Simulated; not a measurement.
# TiMoAs2: the cost of one run

Method: DFT PBE, scalar-relativistic, plane waves, PAW.

2 further runs of the same task are left out: 1 that didn't finish, 1 set aside as unsound or not needed.

## Step 1: The starting structure

The structure is trigonal, space group P-3m1 (No. 164). Conventional cell: a = 3.341 Å, b = 3.341 Å, c = 6.859 Å, α = 90.00°, β = 90.00°, γ = 120.00°. Ti (site symmetry -3m) has 6 As at 2.59 Å as nearest neighbours. Mo (site symmetry -3m) is surrounded by 6 As at 2.58 Å. As (site symmetry 3m) has 3 Mo at 2.58 Å and 3 Ti at 2.59 Å as nearest neighbours.

Structure file:

```
CELL_PARAMETERS angstrom
3.34106 0.00000 0.00000
-1.67053 2.89344 0.00000
0.00000 0.00000 6.85851
ATOMIC_POSITIONS crystal
Ti 0.00000 0.00000 0.50000
Mo 0.00000 0.00000 0.00000
As 0.33333 0.66667 0.75107
As 0.66667 0.33333 0.24893
```

It is the end of an earlier relaxation with the same method, from a generated guess; it is a trial structure. At a tolerance of 0.05 Å it has space group P-3m1 (No. 164); it has 16.58 Å³/atom, an uncorrected energy of -0.54 eV/atom over the elements and, on its mesh, gap none (metal).

## Step 2: The cell scaled to 0.97 of its volume

Contents of input.yaml:

```yaml
crystal:
  lattice:
    - [3.3073084259, 0.0, 0.0]
    - [-1.653654213, 2.864213115, 0.0]
    - [0.0, 0.0, 6.7892321359]
  atoms:
    - { symbol: Ti, position: [0.0, 0.0, 0.5] }
    - { symbol: Mo, position: [0.0, 0.0, 0.0] }
    - { symbol: As, position: [0.3333333333, 0.6666666667, 0.751074] }
    - { symbol: As, position: [0.6666666667, 0.3333333333, 0.248926] }
basis:
  ecutwfc: 420
kpoints:
  mp_grid: { grid: [18, 18, 8] }
hamiltonian:
  xc: pbe
scf:
  occupations: { method: gaussian, width: 0.1 }
output:
  forces: true
  stress: true
  eigenvalues: true
relax:
  adjacent_minimum: "off"
  f_tol: 0.01
  max_steps: 30
  cell: { stress_tol: 0.1, fix: [volume] }
```

Command:

```
$ dft run input.yaml --threads 1 --pin off --max-ram 3072MiB --backend cpu --events-out ev --progress --plain --runs-dir out
```

What time and memory should one allow on 1 thread of Intel Xeon Platinum 8259CL at 2.50GHz (Skylake/Cascade Lake), shared host?

About 1.9 min, with a peak of 0.78 GiB.
